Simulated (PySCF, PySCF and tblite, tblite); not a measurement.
# C₃H₁₀BFO₂: a scan of pyramidal angle, part 3 of 4

PySCF and tblite. Atoms count from 0. Earlier steps stand in the parts before.

## 13. Shieldings, coordinate held at -31.6: revPBE/pcSseg-1

The job: settings as JSON, then the geometry in Å.

```
{"job": {"kind": "nmr", "xc": "revPBE", "basis": "pcSseg-1", "every": 1, "pop": false}, "charge": 0, "multiplicity": 1}
B     -1.670757     1.278237    -0.230292
O     -0.559671     0.024826    -0.318319
C     -1.191494    -1.247916    -0.260383
C      0.444221     0.171682     0.660760
O      1.529165    -0.676617     0.392010
C      2.351671    -0.254351    -0.632091
F      3.092682     0.827698    -0.237498
H     -1.015816     2.245268    -0.425468
H     -2.433595     1.027119    -1.098113
H     -2.130457     1.217309     0.864991
H     -0.433507    -2.033200    -0.298122
H     -1.847414    -1.314220    -1.125276
H     -1.784726    -1.342566     0.653570
H      0.075600    -0.109043     1.655431
H      0.739038     1.225673     0.652881
H      3.051101    -1.068125    -0.849210
H      1.796374     0.058793    -1.528706
```

The log of the run:

```text
coarse grid: 13808 points
cycle   1  E = -395.0400801889  dE =  6.366e-01  |g| = 7.923e-01  |ddm| = 3.361e+00
cycle   2  E = -394.8623346585  dE =  1.777e-01  |g| = 1.302e+00  |ddm| = 1.450e+00
cycle   3  E = -395.1571150807  dE = -2.948e-01  |g| = 1.448e-01  |ddm| = 9.073e-01
cycle   4  E = -395.1613975750  dE = -4.282e-03  |g| = 4.542e-02  |ddm| = 1.446e-01
cycle   5  E = -395.1618818189  dE = -4.842e-04  |g| = 1.641e-02  |ddm| = 4.535e-02
cycle   6  E = -395.1619185483  dE = -3.673e-05  |g| = 7.162e-03  |ddm| = 1.331e-02
cycle   7  E = -395.1619277586  dE = -9.210e-06  |g| = 1.114e-03  |ddm| = 4.492e-03
final grid: 132576 points
cycle   8  E = -395.2543577023  dE = -3.178e-05  |g| = 2.717e-02  |ddm| = 4.358e-02
cycle   9  E = -395.2540452078  dE =  3.125e-04  |g| = 5.059e-02  |ddm| = 3.900e-02
cycle  10  E = -395.2544872735  dE = -4.421e-04  |g| = 3.932e-03  |ddm| = 2.642e-02
cycle  11  E = -395.2544910672  dE = -3.794e-06  |g| = 6.945e-04  |ddm| = 3.829e-03
cycle  12  E = -395.2544911351  dE = -6.798e-08  |g| = 3.095e-04  |ddm| = 5.718e-04
cycle  13  E = -395.2544911507  dE = -1.554e-08  |g| = 6.128e-05  |ddm| = 1.905e-04
cycle  14  E = -395.2544911512  dE = -5.683e-10  |g| = 3.055e-05  |ddm| = 5.512e-05
converged SCF energy = -395.2544911512

GIAO shielding tensors (ppm)
atom      isotropic    diamagn.    paramagn.     s11        s22        s33       span
  0 B       96.626     191.339     -94.712     64.023     73.482    152.375     88.351
  1 O      278.928     398.816    -119.888    226.058    288.427    322.298     96.239
  2 C      119.932     247.043    -127.111     80.684     98.057    181.055    100.371
  3 C       82.884     247.343    -164.459     53.835     78.149    116.668     62.833
  4 O      203.690     396.288    -192.599    154.370    174.750    281.949    127.580
  5 C       78.216     241.984    -163.768     49.937     76.858    107.852     57.915
  6 F      340.987     471.258    -130.271    226.605    360.392    435.965    209.360
  7 H       28.606      31.728      -3.122     25.557     25.965     34.295      8.738
  8 H       28.521      31.393      -2.872     25.160     26.317     34.088      8.928
  9 H       28.715      31.419      -2.704     24.597     26.996     34.552      9.955
 10 H       27.663      30.778      -3.115     22.885     26.723     33.382     10.497
 11 H       27.876      29.850      -1.974     24.438     25.714     33.476      9.038
 12 H       28.612      29.990      -1.378     25.451     26.378     34.008      8.557
 13 H       27.317      31.272      -3.955     23.153     28.043     30.755      7.602
 14 H       25.989      31.615      -5.626     20.855     27.967     29.145      8.290
 15 H       26.062      27.371      -1.309     21.410     26.493     30.282      8.872
 16 H       25.881      30.638      -4.757     21.446     27.850     28.347      6.901
```

Wall time 27 s (1 thread of AMD EPYC 7B13, shared host); peak memory 0.75 GiB.

Key values: HOMO -6.76 eV, LUMO 0.17 eV; dipole 4.18 D.

## 14. Couplings, coordinate held at 37.8: B3LYP/pcJ-1+6-31G*

The job: settings as JSON, then the geometry in Å.

```
{"job": {"kind": "j", "xc": "B3LYP", "basis": {"default": "6-31G*", "H": "pcJ-1", "F": "pcJ-1", "B": "pcJ-1"}, "nuclei": ["H", "F", "B"], "every": 2, "pop": false}, "charge": 0, "multiplicity": 1}
B     -1.166361     1.047123    -0.742440
O     -0.958987     0.043797     0.636056
C     -1.457155    -1.239455     0.248746
C      0.428989    -0.069896     0.921198
O      1.189200    -0.630020    -0.106503
C      2.016223     0.224634    -0.803438
F      3.082060     0.586995    -0.012810
H     -0.599204     2.047705    -0.450940
H     -0.703128     0.465806    -1.667545
H     -2.341021     1.172117    -0.790293
H     -0.902993    -1.634151    -0.601639
H     -2.500004    -1.102136    -0.025065
H     -1.378567    -1.926147     1.096767
H      0.529366    -0.735079     1.794013
H      0.774502     0.935565     1.182834
H      2.418725    -0.334995    -1.653875
H      1.525395     1.154533    -1.115774
```

The log of the run:

```text
coarse grid: 13808 points
cycle   1  E = -395.3498270234  dE =  7.119e-01  |g| = 7.783e-01  |ddm| = 3.244e+00
cycle   2  E = -395.2628723404  dE =  8.695e-02  |g| = 1.087e+00  |ddm| = 1.169e+00
cycle   3  E = -395.4613100567  dE = -1.984e-01  |g| = 8.013e-02  |ddm| = 6.874e-01
cycle   4  E = -395.4625925305  dE = -1.282e-03  |g| = 2.699e-02  |ddm| = 8.299e-02
cycle   5  E = -395.4627857582  dE = -1.932e-04  |g| = 6.916e-03  |ddm| = 2.672e-02
cycle   6  E = -395.4627933156  dE = -7.557e-06  |g| = 3.291e-03  |ddm| = 6.225e-03
cycle   7  E = -395.4627951235  dE = -1.808e-06  |g| = 4.291e-04  |ddm| = 2.211e-03
final grid: 132576 points
cycle   8  E = -395.4400052532  dE = -1.055e-04  |g| = 9.024e-03  |ddm| = 3.219e-02
cycle   9  E = -395.4399913310  dE =  1.392e-05  |g| = 1.298e-02  |ddm| = 1.314e-02
cycle  10  E = -395.4400213263  dE = -3.000e-05  |g| = 1.484e-03  |ddm| = 7.586e-03
cycle  11  E = -395.4400217535  dE = -4.272e-07  |g| = 4.608e-04  |ddm| = 1.495e-03
cycle  12  E = -395.4400217908  dE = -3.730e-08  |g| = 1.736e-04  |ddm| = 4.132e-04
cycle  13  E = -395.4400217960  dE = -5.142e-09  |g| = 2.939e-05  |ddm| = 1.264e-04
cycle  14  E = -395.4400217961  dE = -1.578e-10  |g| = 6.130e-06  |ddm| = 2.418e-05
converged SCF energy = -395.4400217961

Indirect spin-spin couplings (Hz)
  i      j    bonds     total        FC       PSO       DSO        SD
  0 B    7 H    1    116.332   116.273    -0.954     0.785     0.228
  0 B    8 H    1    124.083   124.021    -1.038     0.848     0.253
  0 B    9 H    1    119.179   119.126    -0.929     0.727     0.255
  0 B   10 H    3      0.841     0.828    -0.084     0.123    -0.026
  0 B   11 H    3      0.574     0.559    -0.101     0.136    -0.021
  0 B   12 H    3      2.978     3.147     0.439    -0.628     0.020
  0 B   13 H    3      1.916     2.102     0.417    -0.631     0.027
  0 B   14 H    3      0.933     0.881    -0.077     0.143    -0.014
  0 B   15 H    5     -0.189    -0.113     0.079    -0.142    -0.014
  6 F    7 H    6      0.220     0.184     0.328    -0.123    -0.171
  6 F    8 H    6      0.503     0.698     0.480    -0.674    -0.001
  6 F    9 H    6      1.001     1.047     0.856    -0.875    -0.026
  6 F   10 H    6      0.347     0.141     0.866    -0.840     0.181
  6 F   13 H    4      3.330     3.408     0.645    -0.501    -0.222
  6 F   14 H    4      1.132     0.222     0.391     1.003    -0.484
  6 F   15 H    2     53.106    54.510     3.385    -1.136    -3.653
  6 F   16 H    2     67.215    69.128     2.856    -0.962    -3.807
  7 H    8 H    2     -5.626    -5.807     1.267    -1.086         -
  7 H    9 H    2     -8.906    -9.003     1.364    -1.267         -
  7 H   11 H    4      0.618     0.789     1.022    -1.193         -
  7 H   12 H    4      3.635     4.062     1.308    -1.735         -
  7 H   14 H    4      0.302    -0.196    -1.533     2.031         -
  8 H    9 H    2     -6.917    -7.073     1.358    -1.202         -
  8 H   11 H    4      0.556     0.529    -0.030     0.057         -
  8 H   12 H    4      0.406     0.897     1.040    -1.531         -
  8 H   13 H    4     -0.862    -0.316     1.165    -1.712         -
  8 H   16 H    6      0.259    -0.290    -1.766     2.314         -
  9 H   13 H    4      1.599     2.011     1.252    -1.664         -
  9 H   14 H    4      0.477     0.605     0.804    -0.931         -
  9 H   15 H    6     -0.167    -0.000     0.694    -0.860         -
 10 H   11 H    2    -13.312   -12.741     1.753    -2.325         -
 10 H   12 H    2    -10.083    -9.558     1.727    -2.252         -
 10 H   13 H    4      0.185     0.419     0.374    -0.607         -
 10 H   14 H    4     -1.181    -0.495     1.294    -1.980         -
 11 H   12 H    2    -12.909   -12.263     1.882    -2.528         -
 11 H   13 H    4     -0.575     0.014     1.224    -1.812         -
 11 H   14 H    4      1.194     1.826     1.467    -2.099         -
 11 H   15 H    6     -0.305    -0.009     0.645    -0.940         -
 11 H   16 H    6     -0.170     0.069     0.572    -0.811         -
 12 H   13 H    4      0.296    -0.274    -1.291     1.861         -
 12 H   14 H    4     -0.762    -0.162     1.174    -1.773         -
 12 H   15 H    6     -0.298     0.005     0.652    -0.956         -
 12 H   16 H    6     -0.375     0.008     0.839    -1.222         -
 13 H   14 H    2    -11.216   -10.899     1.299    -1.617         -
 13 H   16 H    4     -1.105    -0.456     1.271    -1.921         -
 14 H   15 H    4     -1.332    -0.648     1.360    -2.045         -
 14 H   16 H    4      0.205    -0.243    -1.299     1.747         -
 15 H   16 H    2     -4.843    -4.266     1.502    -2.079         -
```

It took 33 s on 1 thread of AMD EPYC 7B13, shared host; peak memory 0.96 GiB.

In short: HOMO -8.09 eV, LUMO 0.94 eV; dipole 3.23 D.

## 15. Couplings, coordinate held at 0.3: B3LYP/pcJ-1+6-31G*

The job: settings as JSON, then the geometry in Å.

```
{"job": {"kind": "j", "xc": "B3LYP", "basis": {"default": "6-31G*", "H": "pcJ-1", "F": "pcJ-1", "B": "pcJ-1"}, "nuclei": ["H", "F", "B"], "every": 2, "pop": false}, "charge": 0, "multiplicity": 1}
B     -1.331838     1.272222    -0.601394
O     -0.693191    -0.078922     0.165302
C     -1.364435    -1.322542     0.081029
C      0.492578    -0.082301     0.898828
O      1.535966    -0.720646     0.203184
C      2.115713     0.046011    -0.788899
F      2.908846     1.015394    -0.230466
H     -0.604307     2.147002    -0.277528
H     -1.289465     1.004347    -1.757482
H     -2.425712     1.360764    -0.156796
H     -0.712576    -2.083477    -0.358213
H     -2.232287    -1.166314    -0.553716
H     -1.686553    -1.648487     1.075715
H      0.370682    -0.651013     1.830712
H      0.740645     0.962652     1.114073
H      2.768489    -0.609716    -1.373692
H      1.378225     0.566127    -1.415977
```

The log of the run:

```text
coarse grid: 13808 points
cycle   1  E = -395.3520295676  dE =  7.232e-01  |g| = 7.929e-01  |ddm| = 3.251e+00
cycle   2  E = -395.2577335372  dE =  9.430e-02  |g| = 1.115e+00  |ddm| = 1.192e+00
cycle   3  E = -395.4677708336  dE = -2.100e-01  |g| = 7.545e-02  |ddm| = 7.042e-01
cycle   4  E = -395.4688837520  dE = -1.113e-03  |g| = 2.947e-02  |ddm| = 8.051e-02
cycle   5  E = -395.4690937029  dE = -2.100e-04  |g| = 1.030e-02  |ddm| = 2.988e-02
cycle   6  E = -395.4691101275  dE = -1.642e-05  |g| = 3.917e-03  |ddm| = 8.623e-03
cycle   7  E = -395.4691129154  dE = -2.788e-06  |g| = 4.453e-04  |ddm| = 2.490e-03
final grid: 132576 points
cycle   8  E = -395.4443544661  dE = -8.719e-05  |g| = 7.985e-03  |ddm| = 2.014e-02
cycle   9  E = -395.4443467054  dE =  7.761e-06  |g| = 1.065e-02  |ddm| = 1.093e-02
cycle  10  E = -395.4443671846  dE = -2.048e-05  |g| = 1.030e-03  |ddm| = 5.911e-03
cycle  11  E = -395.4443673677  dE = -1.831e-07  |g| = 3.145e-04  |ddm| = 9.778e-04
cycle  12  E = -395.4443673846  dE = -1.696e-08  |g| = 1.220e-04  |ddm| = 2.806e-04
cycle  13  E = -395.4443673874  dE = -2.753e-09  |g| = 2.184e-05  |ddm| = 9.454e-05
cycle  14  E = -395.4443673875  dE = -7.810e-11  |g| = 6.136e-06  |ddm| = 1.744e-05
converged SCF energy = -395.4443673875

Indirect spin-spin couplings (Hz)
  i      j    bonds     total        FC       PSO       DSO        SD
  0 B    7 H    1    117.164   117.151    -0.959     0.739     0.233
  0 B    8 H    1    117.923   117.904    -0.925     0.715     0.229
  0 B    9 H    1    119.260   119.244    -0.919     0.690     0.246
  0 B   10 H    3      0.501     0.639     0.305    -0.454     0.011
  0 B   11 H    3      1.302     1.210    -0.112     0.222    -0.018
  0 B   12 H    3      0.201     0.337     0.294    -0.438     0.007
  0 B   13 H    3      1.163     1.318     0.345    -0.523     0.022
  0 B   14 H    3      1.186     1.131    -0.135     0.215    -0.024
  6 F    7 H    6      0.415     0.422    -0.279     0.392    -0.120
  6 F    8 H    6      0.185     0.138     0.416    -0.325    -0.045
  6 F   11 H    6     -0.180     0.004     0.852    -1.012    -0.024
  6 F   13 H    4      0.674     0.946     1.019    -1.108    -0.183
  6 F   14 H    4      1.131     0.083     0.209     1.256    -0.417
  6 F   15 H    2     53.929    55.309     3.371    -1.145    -3.606
  6 F   16 H    2     63.336    64.717     3.282    -0.901    -3.762
  7 H    8 H    2     -7.365    -7.459     1.403    -1.309         -
  7 H    9 H    2     -8.228    -8.297     1.445    -1.376         -
  7 H   10 H    4      0.239     0.603     1.134    -1.498         -
  7 H   11 H    4      0.513     0.656     1.045    -1.188         -
  7 H   12 H    4      0.221     0.556     1.050    -1.385         -
  7 H   16 H    6      0.328    -0.099    -1.370     1.797         -
  8 H    9 H    2     -5.809    -5.893     1.520    -1.435         -
  8 H   10 H    4     -0.154     0.012     0.220    -0.386         -
  8 H   11 H    4      0.166    -0.097    -0.752     1.016         -
  8 H   12 H    4     -0.720    -0.295     1.088    -1.513         -
  8 H   13 H    4      0.351     0.802     1.266    -1.716         -
  8 H   14 H    4     -0.159    -0.072     0.553    -0.640         -
  8 H   16 H    6      0.199    -0.287    -1.595     2.081         -
  9 H   10 H    4     -0.693    -0.262     1.065    -1.495         -
  9 H   13 H    4     -0.244     0.024     0.706    -0.974         -
  9 H   14 H    4      0.164     0.179     0.360    -0.375         -
 10 H   11 H    2    -13.593   -12.966     1.842    -2.470         -
 10 H   12 H    2     -9.585    -9.054     1.834    -2.365         -
 10 H   13 H    4      0.569     0.606     0.010    -0.048         -
 10 H   14 H    4     -1.261    -0.558     1.370    -2.072         -
 11 H   12 H    2    -13.787   -13.134     1.876    -2.528         -
 11 H   13 H    4     -0.546     0.053     1.257    -1.856         -
 11 H   14 H    4      0.970     1.575     1.414    -2.019         -
 11 H   15 H    6     -0.288    -0.015     0.566    -0.840         -
 12 H   13 H    4      0.347    -0.176    -1.186     1.710         -
 12 H   14 H    4     -0.670    -0.177     0.985    -1.478         -
 12 H   15 H    6     -0.365    -0.016     0.758    -1.108         -
 12 H   16 H    6     -0.376    -0.006     0.778    -1.148         -
 13 H   14 H    2    -10.803   -10.445     1.387    -1.745         -
 13 H   16 H    4     -1.307    -0.597     1.357    -2.067         -
 14 H   15 H    4     -1.389    -0.694     1.424    -2.119         -
 14 H   16 H    4      0.174     0.019    -0.636     0.791         -
 15 H   16 H    2     -4.273    -3.705     1.494    -2.062         -
```

Run time: 33 s. Hardware: 1 thread of AMD EPYC 7B13, shared host; peak memory 1.1 GiB.

In short: HOMO -7.71 eV, LUMO 0.81 eV; dipole 4.29 D.

## 16. Couplings, coordinate held at -38.6: B3LYP/pcJ-1+6-31G*

The job: settings as JSON, then the geometry in Å.

```
{"job": {"kind": "j", "xc": "B3LYP", "basis": {"default": "6-31G*", "H": "pcJ-1", "F": "pcJ-1", "B": "pcJ-1"}, "nuclei": ["H", "F", "B"], "every": 2, "pop": false}, "charge": 0, "multiplicity": 1}
B     -1.712656     1.253011    -0.164792
O     -0.529958     0.045375    -0.458159
C     -1.184812    -1.214078    -0.302733
C      0.428264     0.212860     0.570967
O      1.509683    -0.665283     0.393240
C      2.398837    -0.294447    -0.593455
F      3.127029     0.796611    -0.198993
H     -1.132516     2.261721    -0.374920
H     -2.553057     1.007278    -0.956904
H     -2.037142     1.102600     0.967046
H     -0.441407    -2.014336    -0.315304
H     -1.866595    -1.323171    -1.143251
H     -1.750841    -1.240873     0.629695
H      0.001976    -0.020058     1.552232
H      0.749825     1.258713     0.540464
H      3.101440    -1.122255    -0.733934
H      1.904346    -0.013101    -1.535034
```

The log of the run:

```text
coarse grid: 13808 points
cycle   1  E = -395.3535959721  dE =  7.121e-01  |g| = 7.828e-01  |ddm| = 3.246e+00
cycle   2  E = -395.2655391824  dE =  8.806e-02  |g| = 1.093e+00  |ddm| = 1.156e+00
cycle   3  E = -395.4660542690  dE = -2.005e-01  |g| = 8.166e-02  |ddm| = 6.771e-01
cycle   4  E = -395.4673852644  dE = -1.331e-03  |g| = 2.809e-02  |ddm| = 8.391e-02
cycle   5  E = -395.4675911768  dE = -2.059e-04  |g| = 7.741e-03  |ddm| = 2.680e-02
cycle   6  E = -395.4675999086  dE = -8.732e-06  |g| = 3.731e-03  |ddm| = 6.775e-03
cycle   7  E = -395.4676022391  dE = -2.330e-06  |g| = 4.079e-04  |ddm| = 2.382e-03
final grid: 132576 points
cycle   8  E = -395.4434615486  dE = -9.642e-05  |g| = 8.130e-03  |ddm| = 2.416e-02
cycle   9  E = -395.4434519436  dE =  9.605e-06  |g| = 1.129e-02  |ddm| = 1.133e-02
cycle  10  E = -395.4434745947  dE = -2.265e-05  |g| = 1.173e-03  |ddm| = 6.296e-03
cycle  11  E = -395.4434748441  dE = -2.494e-07  |g| = 4.082e-04  |ddm| = 1.192e-03
cycle  12  E = -395.4434748741  dE = -2.998e-08  |g| = 1.598e-04  |ddm| = 3.709e-04
cycle  13  E = -395.4434748786  dE = -4.494e-09  |g| = 2.279e-05  |ddm| = 1.104e-04
cycle  14  E = -395.4434748787  dE = -9.004e-11  |g| = 6.177e-06  |ddm| = 1.869e-05
converged SCF energy = -395.4434748787

Indirect spin-spin couplings (Hz)
  i      j    bonds     total        FC       PSO       DSO        SD
  0 B    7 H    1    118.086   118.046    -0.913     0.702     0.251
  0 B    8 H    1    121.642   121.625    -0.935     0.694     0.257
  0 B    9 H    1    120.482   120.463    -0.953     0.742     0.230
  0 B   10 H    3      3.232     3.405     0.428    -0.625     0.024
  0 B   11 H    3      0.446     0.491    -0.022    -0.000    -0.023
  0 B   12 H    3      1.210     1.192    -0.114     0.158    -0.025
  0 B   13 H    3      0.517     0.523    -0.054     0.075    -0.027
  0 B   14 H    3      0.527     0.471    -0.188     0.270    -0.026
  6 F   12 H    6     -0.248    -0.138     0.941    -1.053     0.003
  6 F   13 H    4      1.025     1.344     0.985    -1.124    -0.181
  6 F   14 H    4      0.936    -0.060     0.112     1.297    -0.413
  6 F   15 H    2     53.195    54.543     3.397    -1.169    -3.576
  6 F   16 H    2     64.775    66.074     3.420    -0.944    -3.775
  7 H    8 H    2     -8.803    -8.870     1.496    -1.430         -
  7 H    9 H    2     -6.358    -6.462     1.453    -1.348         -
  7 H   10 H    4      3.199     3.623     1.302    -1.725         -
  7 H   11 H    4      0.215     0.411     0.948    -1.144         -
  7 H   13 H    4     -0.287    -0.198     0.439    -0.528         -
  7 H   15 H    6     -0.288     0.015     0.696    -0.999         -
  8 H    9 H    2     -7.105    -7.199     1.492    -1.398         -
  8 H   10 H    4      0.737     1.226     1.065    -1.554         -
  8 H   11 H    4      0.279    -0.053    -1.130     1.463         -
  8 H   12 H    4      0.614     0.590    -0.020     0.045         -
  8 H   13 H    4     -0.349    -0.180     0.943    -1.112         -
  8 H   14 H    4      0.232     0.337     0.932    -1.037         -
  9 H   10 H    4     -0.354     0.093     0.960    -1.407         -
  9 H   11 H    4     -0.250    -0.076     0.533    -0.706         -
  9 H   12 H    4     -0.175    -0.592    -1.330     1.747         -
  9 H   14 H    4      0.651     0.530    -0.216     0.337         -
  9 H   15 H    6     -0.205     0.111     0.795    -1.111         -
  9 H   16 H    6     -0.186    -0.005     0.585    -0.766         -
 10 H   11 H    2    -12.777   -12.173     1.835    -2.439         -
 10 H   12 H    2     -9.918    -9.367     1.742    -2.294         -
 10 H   13 H    4      0.525     0.563    -0.019    -0.019         -
 10 H   14 H    4     -1.071    -0.349     1.351    -2.073         -
 11 H   12 H    2    -13.573   -12.960     1.802    -2.415         -
 11 H   13 H    4     -0.673    -0.065     1.255    -1.863         -
 11 H   14 H    4      1.491     2.125     1.470    -2.103         -
 11 H   15 H    6     -0.297    -0.023     0.556    -0.830         -
 12 H   13 H    4      0.412    -0.194    -1.424     2.030         -
 12 H   14 H    4     -0.824    -0.296     1.059    -1.588         -
 12 H   15 H    6     -0.361    -0.009     0.752    -1.104         -
 12 H   16 H    6     -0.386    -0.008     0.777    -1.155         -
 13 H   14 H    2    -10.411   -10.088     1.286    -1.609         -
 13 H   15 H    4     -0.180     0.452     1.396    -2.028         -
 13 H   16 H    4     -1.335    -0.623     1.361    -2.073         -
 14 H   15 H    4     -1.388    -0.696     1.426    -2.118         -
 14 H   16 H    4      0.153     0.061    -0.472     0.564         -
 15 H   16 H    2     -4.253    -3.693     1.514    -2.074         -
```

Wall time 33 s (1 thread of AMD EPYC 7B13, shared host); peak memory 1.1 GiB.

Key values: HOMO -8.20 eV, LUMO 0.82 eV; dipole 4.16 D.

(Continued in part 4 of 4.)
